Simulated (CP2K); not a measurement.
# [RuNCl4]− (SMILES [N]#[Ru-]([Cl])([Cl])([Cl])[Cl]) at PM6

Aim: the vertical electron affinity of [RuNCl4]− at PM6, from 2 runs. Input form: an ASE script.

Program for the calculation: CP2K 2026.2.

3 further runs of the same task are left out: 1 that didn't finish, 2 set aside as unsound or not needed.

## 1. Starting point

The species is [RuNCl4]− (6 atoms), meant as a singlet with charge -1. SMILES: `[N]#[Ru-]([Cl])([Cl])([Cl])[Cl]`. Geometry: a GFN2-xTB relaxation, a rough one for these elements and not checked as a minimum.

Bond lengths: Ru1–N2 1.644 Å, Ru1–Cl3 2.292 Å, Ru1–Cl4 2.292 Å, Ru1–Cl5 2.292 Å, Ru1–Cl6 2.292 Å. Angles: N2–Ru1–Cl3 106.0°, N2–Ru1–Cl4 106.0°, N2–Ru1–Cl5 106.0°, N2–Ru1–Cl6 106.0°, Cl3–Ru1–Cl4 85.6°, Cl3–Ru1–Cl5 147.9°, Cl3–Ru1–Cl6 85.6°, Cl4–Ru1–Cl5 85.6°, Cl4–Ru1–Cl6 147.9°, Cl5–Ru1–Cl6 85.6°.

## 2. Energy and gradient at PM6

molecule.xyz reads:

```xyz
6

Ru     0.000370    -0.000510     0.148450
N      0.004080    -0.006220     1.792000
Cl     2.201760     0.002470    -0.490210
Cl    -0.001950     2.204600    -0.477430
Cl    -2.204090     0.000930    -0.480170
Cl    -0.000180    -2.201280    -0.492650
```

cp2k_ase.py reads:

```python
import numpy as np
from ase.io import read
from ase.calculators.cp2k import CP2K

atoms = read("molecule.xyz")
atoms.set_cell([20.4, 20.4, 18.3])
atoms.center()
cp2k_input = """
&FORCE_EVAL
   METHOD Quickstep
   &DFT
      CHARGE -1
      MULTIPLICITY 1
      &QS
         METHOD PM6
         EPS_DEFAULT 1.0E-10
         &SE
            &COULOMB
               CUTOFF [angstrom] 50
               RC_RANGE [angstrom] 0
            &END COULOMB
            &EXCHANGE
               CUTOFF [angstrom] 50
               RC_RANGE [angstrom] 0
            &END EXCHANGE
         &END SE
      &END QS
      &POISSON
         PERIODIC NONE
         POISSON_SOLVER ANALYTIC
      &END POISSON
      &SCF
         SCF_GUESS ATOMIC
         EPS_SCF 1.0E-06
         MAX_SCF 100
         ADDED_MOS 8
         &DIAGONALIZATION
            ALGORITHM STANDARD
         &END DIAGONALIZATION
         &MIXING
            METHOD DIRECT_P_MIXING
            ALPHA 0.4
         &END MIXING
         &SMEAR ON
            METHOD FERMI_DIRAC
            ELECTRONIC_TEMPERATURE [K] 300
         &END SMEAR
      &END SCF
      &PRINT
         &MOMENTS
            PERIODIC F
            REFERENCE COM
            MAX_MOMENT 1
         &END MOMENTS
         &MO ON
            ENERGIES T
            OCCUPATION_NUMBERS T
            NDIGITS 6
            &EACH
               QS_SCF 0
            &END EACH
            ADD_LAST NUMERIC
         &END MO
         &HIRSHFELD OFF
         &END HIRSHFELD
      &END PRINT
   &END DFT
   &SUBSYS
   &END SUBSYS
&END FORCE_EVAL
"""
cp2k = CP2K(command="cp2k.psmp -s", label="mol", inp=cp2k_input, basis_set=None, basis_set_file=None, potential_file=None, pseudo_potential=None, xc=None, cutoff=None, max_scf=None, charge=None, uks=False,
            force_eval_method=None, print_level="LOW", poisson_solver=None, stress_tensor=False)
atoms.calc = cp2k
e = atoms.get_potential_energy()
f = atoms.get_forces()
print(f"energy = {e:.6f} eV")
print("forces (eV/angstrom):")
for s, v in zip(atoms.get_chemical_symbols(), f):
    print(f"{s:2s} {v[0]:10.5f} {v[1]:10.5f} {v[2]:10.5f}")
```

The run is started by

```sh
OMP_NUM_THREADS=1 python cp2k_ase.py
```

The program printed:

```text
energy = -1396.665662 eV
forces (eV/angstrom):
Ru   -0.00324    0.00294   -0.90676
N     0.00324   -0.00489    1.41365
Cl    0.52595    0.00065   -0.12803
Cl   -0.00044    0.52644   -0.12497
Cl   -0.52543    0.00021   -0.12533
Cl   -0.00009   -0.52536   -0.12857
```

mol.out:

```text
CP2K| version string:                                       CP2K version 2026.2
 CP2K| Input file name                                                   mol.inp

 GLOBAL| Basis set file name                                           BASIS_SET
 GLOBAL| Potential file name                                           POTENTIAL
 GLOBAL| Coordinate file name                                      __STD_INPUT__
 GLOBAL| Method name                                                        CP2K
 GLOBAL| Project name                                                        mol
 GLOBAL| Run type                                                   ENERGY_FORCE
 GLOBAL| FFT library                                                       FFTW3
 GLOBAL| Diagonalization library                                       ScaLAPACK
 GLOBAL| Global print level                                                  LOW
 GLOBAL| Total number of message passing processes                             1
 GLOBAL| Number of threads for this process                                    1
 GLOBAL| CPU model name                                 Intel(R) Xeon(R) 6975P-C

 GENERATE|  Preliminary Number of Bonds generated:                             0
 GENERATE|  Achieved consistency in connectivity generation.

 *** WARNING in qs_kind_types.F:2264 :: Information provided in the input ***
 *** file regarding BASIS for KIND <Ru> will be ignored!                  ***

 *** WARNING in qs_kind_types.F:2264 :: Information provided in the input ***
 *** file regarding BASIS for KIND <N> will be ignored!                   ***

 *** WARNING in qs_kind_types.F:2264 :: Information provided in the input ***
 *** file regarding BASIS for KIND <Cl> will be ignored!                  ***

                                   2008 - 2015

[... 56 lines left out ...]
  Step     Update method      Time    Convergence         Total energy    Change
[... 18 lines left out ...]
  *** SCF run converged in    16 steps ***
[... 5 lines left out ...]
  Electronic entropic energy:                                  -0.00000000000000
  Fermi energy:                                                 0.08789656464506
[... 1 line left out ...]
  Total energy [eV]:                                        -1396.66566212363091
[... 2 lines left out ...]
  Heat of formation [kcal/mol]:                               -73.33100797630831
[... 13 lines left out ...]
 SE_DIPOLE| Dipole type                                             non-periodic
 SE_DIPOLE| Moment [a.u.]           0.00016935      -0.00085896       0.23115370
 SE_DIPOLE| Moment [Debye]          0.00043044      -0.00218327       0.58753404
 SE_DIPOLE| Derivative [a.u.]       0.00000000       0.00000000       0.00000000

 ENERGY| Total FORCE_EVAL ( QS ) energy [hartree]            -51.326520896037565

 -------------------------------------------------------------------------------
 -                                                                             -
 -                                T I M I N G                                  -
 -                                                                             -
 -------------------------------------------------------------------------------
 SUBROUTINE                       CALLS  ASD         SELF TIME        TOTAL TIME
                                MAXIMUM       AVERAGE  MAXIMUM  AVERAGE  MAXIMUM
 CP2K                                 1  1.0    0.035    0.035    0.095    0.095
 qs_forces                            1  2.0    0.000    0.000    0.047    0.047
 qs_energies                          1  3.0    0.000    0.000    0.041    0.041
 scf_env_do_scf                       1  4.0    0.000    0.000    0.038    0.038
 scf_env_do_scf_inner_loop           16  5.0    0.001    0.001    0.038    0.038
 qs_scf_new_mos                      16  6.0    0.000    0.000    0.025    0.025
 rebuild_ks_matrix                   17  6.8    0.000    0.000    0.015    0.015
 build_se_fock_matrix                17  7.8    0.000    0.000    0.014    0.014
 calculate_dm_sparse                 16  7.0    0.000    0.000    0.011    0.011
 cp_dbcsr_plus_fm_fm_t               16  8.0    0.000    0.000    0.011    0.011
 qs_ks_update_qs_env                 16  6.0    0.000    0.000    0.011    0.011
 dbcsr_multiply_generic              16  9.0    0.000    0.000    0.008    0.008
 build_fock_matrix_coulomb           17  8.8    0.005    0.005    0.008    0.008
 read_input                           1  2.0    0.005    0.005    0.007    0.007
 eigensolver_simple                  16  7.0    0.000    0.000    0.007    0.007
 -------------------------------------------------------------------------------

 -------------------------------------------------------------------------------
```

Wall time 1.4 s (1 thread of Intel Xeon 6975P-C (Granite Rapids), shared host); peak memory 0.19 GiB.

## 3. Doublet [RuNCl4]2− at the same level

molecule.xyz is that of step 2.

cp2k_ase.py, as its differences from that of step 2:

```diff
@@ -7,3 +7,3 @@
 atoms.center()
-cp2k_input = """
+template = """
 &FORCE_EVAL
@@ -11,4 +11,5 @@
    &DFT
-      CHARGE -1
-      MULTIPLICITY 1
+      CHARGE -2
+      MULTIPLICITY 2
+      UKS T
       &QS
@@ -31,2 +32,3 @@
       &END POISSON
+      # self-consistent field
       &SCF
@@ -34,4 +36,4 @@
          EPS_SCF 1.0E-06
-         MAX_SCF 100
-         ADDED_MOS 8
+         MAX_SCF 80
+         ADDED_MOS 4
          &DIAGONALIZATION
@@ -48,2 +50,3 @@
       &END SCF
+      # extra output
       &PRINT
@@ -67,2 +70,3 @@
    &END DFT
+   # structure
    &SUBSYS
@@ -71,3 +75,3 @@
 """
-cp2k = CP2K(command="cp2k.psmp -s", label="mol", inp=cp2k_input, basis_set=None, basis_set_file=None, potential_file=None, pseudo_potential=None, xc=None, cutoff=None, max_scf=None, charge=None, uks=False,
+cp2k = CP2K(command="cp2k.psmp -s", label="calc", inp=template, basis_set=None, basis_set_file=None, potential_file=None, pseudo_potential=None, xc=None, cutoff=None, max_scf=None, charge=None, uks=False,
             force_eval_method=None, print_level="LOW", poisson_solver=None, stress_tensor=False)
```

The run is started by

```sh
OMP_NUM_THREADS=1 python cp2k_ase.py
```

The program printed:

```text
energy = -1393.306522 eV
forces (eV/angstrom):
Ru   -0.00041    0.00024   -0.05238
N     0.00551   -0.00890    2.54116
Cl    1.76111    0.00280   -0.62655
Cl   -0.00209    1.76440   -0.61599
Cl   -1.76339    0.00151   -0.61815
Cl   -0.00073   -1.76005   -0.62810
```

calc.out:

```text
CP2K| version string:                                       CP2K version 2026.2
 CP2K| Input file name                                                  calc.inp

 GLOBAL| Basis set file name                                           BASIS_SET
 GLOBAL| Potential file name                                           POTENTIAL
 GLOBAL| Coordinate file name                                      __STD_INPUT__
 GLOBAL| Method name                                                        CP2K
 GLOBAL| Project name                                                       calc
 GLOBAL| Run type                                                   ENERGY_FORCE
 GLOBAL| FFT library                                                       FFTW3
 GLOBAL| Diagonalization library                                       ScaLAPACK
 GLOBAL| Global print level                                                  LOW
 GLOBAL| Total number of message passing processes                             1
 GLOBAL| Number of threads for this process                                    1
 GLOBAL| CPU model name                                 Intel(R) Xeon(R) 6975P-C

 GENERATE|  Preliminary Number of Bonds generated:                             0
 GENERATE|  Achieved consistency in connectivity generation.

 *** WARNING in qs_kind_types.F:2264 :: Information provided in the input ***
 *** file regarding BASIS for KIND <Ru> will be ignored!                  ***

 *** WARNING in qs_kind_types.F:2264 :: Information provided in the input ***
 *** file regarding BASIS for KIND <N> will be ignored!                   ***

 *** WARNING in qs_kind_types.F:2264 :: Information provided in the input ***
 *** file regarding BASIS for KIND <Cl> will be ignored!                  ***

                                   2008 - 2015

[... 64 lines left out ...]
  Step     Update method      Time    Convergence         Total energy    Change
[... 2 lines left out ...]
 *** WARNING in qs_mo_occupation.F:159 :: Fermi-Dirac smearing includes ***
[... 4 lines left out ...]
 *** WARNING in qs_mo_occupation.F:159 :: Fermi-Dirac smearing includes ***
[... 35 lines left out ...]
  *** SCF run converged in    33 steps ***
[... 5 lines left out ...]
  Electronic entropic energy:                                  -0.00000000000000
  Fermi energy:                                                 0.24442506767346
[... 1 line left out ...]
  Total energy [eV]:                                        -1393.30652198029770
[... 2 lines left out ...]
  Heat of formation [kcal/mol]:                                 4.13261011050926
[... 25 lines left out ...]
 SE_DIPOLE| Dipole type                                             non-periodic
 SE_DIPOLE| Moment [a.u.]          -0.00039974      -0.00020501       0.03163914
 SE_DIPOLE| Moment [Debye]         -0.00101605      -0.00052107       0.08041867
 SE_DIPOLE| Derivative [a.u.]       0.00000000       0.00000000       0.00000000

 ENERGY| Total FORCE_EVAL ( QS ) energy [hartree]            -51.203074761845301

 -------------------------------------------------------------------------------
 -                                                                             -
 -                                T I M I N G                                  -
 -                                                                             -
 -------------------------------------------------------------------------------
 SUBROUTINE                       CALLS  ASD         SELF TIME        TOTAL TIME
                                MAXIMUM       AVERAGE  MAXIMUM  AVERAGE  MAXIMUM
 CP2K                                 1  1.0    0.034    0.034    0.150    0.150
 qs_forces                            1  2.0    0.000    0.000    0.106    0.106
 qs_energies                          1  3.0    0.000    0.000    0.097    0.097
 scf_env_do_scf                       1  4.0    0.000    0.000    0.095    0.095
 scf_env_do_scf_inner_loop           33  5.0    0.001    0.001    0.095    0.095
 qs_scf_new_mos                      33  6.0    0.000    0.000    0.066    0.066
 rebuild_ks_matrix                   34  6.9    0.000    0.000    0.032    0.032
 build_se_fock_matrix                34  7.9    0.000    0.000    0.032    0.032
 calculate_dm_sparse                 66  7.0    0.000    0.000    0.031    0.031
 cp_dbcsr_plus_fm_fm_t               66  8.0    0.000    0.000    0.030    0.030
 qs_ks_update_qs_env                 33  6.0    0.000    0.000    0.026    0.026
 dbcsr_multiply_generic              66  9.0    0.001    0.001    0.022    0.022
 eigensolver_simple                  66  7.0    0.001    0.001    0.017    0.017
 build_fock_matrix_coulomb           34  8.9    0.009    0.009    0.017    0.017
 cp_fm_syevd                         66  8.0    0.000    0.000    0.016    0.016
 -------------------------------------------------------------------------------

 -------------------------------------------------------------------------------
```

Run time: 1.4 s. Hardware: 1 thread of Intel Xeon 6975P-C (Granite Rapids), shared host; peak memory 0.19 GiB.

## 4. Summary of results

Level: PM6.

| quantity | value |
| --- | --- |
| singlet [RuNCl4]−: total energy | -51.32652 Eh |
| singlet [RuNCl4]−: HOMO energy | -2.30 eV |
| singlet [RuNCl4]−: LUMO energy | 3.27 eV |
| singlet [RuNCl4]−: HOMO–LUMO gap | 5.57 eV |
| singlet [RuNCl4]−: heat of formation | -73.3 kcal/mol |
| doublet [RuNCl4]2−: total energy | -51.20307 Eh |
| doublet [RuNCl4]2−: HOMO energy (highest over α and β) | 3.23 eV |
| doublet [RuNCl4]2−: LUMO energy (lowest over α and β) | 7.43 eV |
| doublet [RuNCl4]2−: heat of formation | 4.1 kcal/mol |
| vertical electron affinity (to the doublet dianion) | -3.359 eV |

In words: The dianion lies 3.36 eV (324 kJ/mol) above the anion: the electron isn't bound at this level. The HOMO (doublet [RuNCl4]2−) lies at positive energy, 3.23 eV: the electron is unbound at this level or held by a compact basis; values depend on the basis.
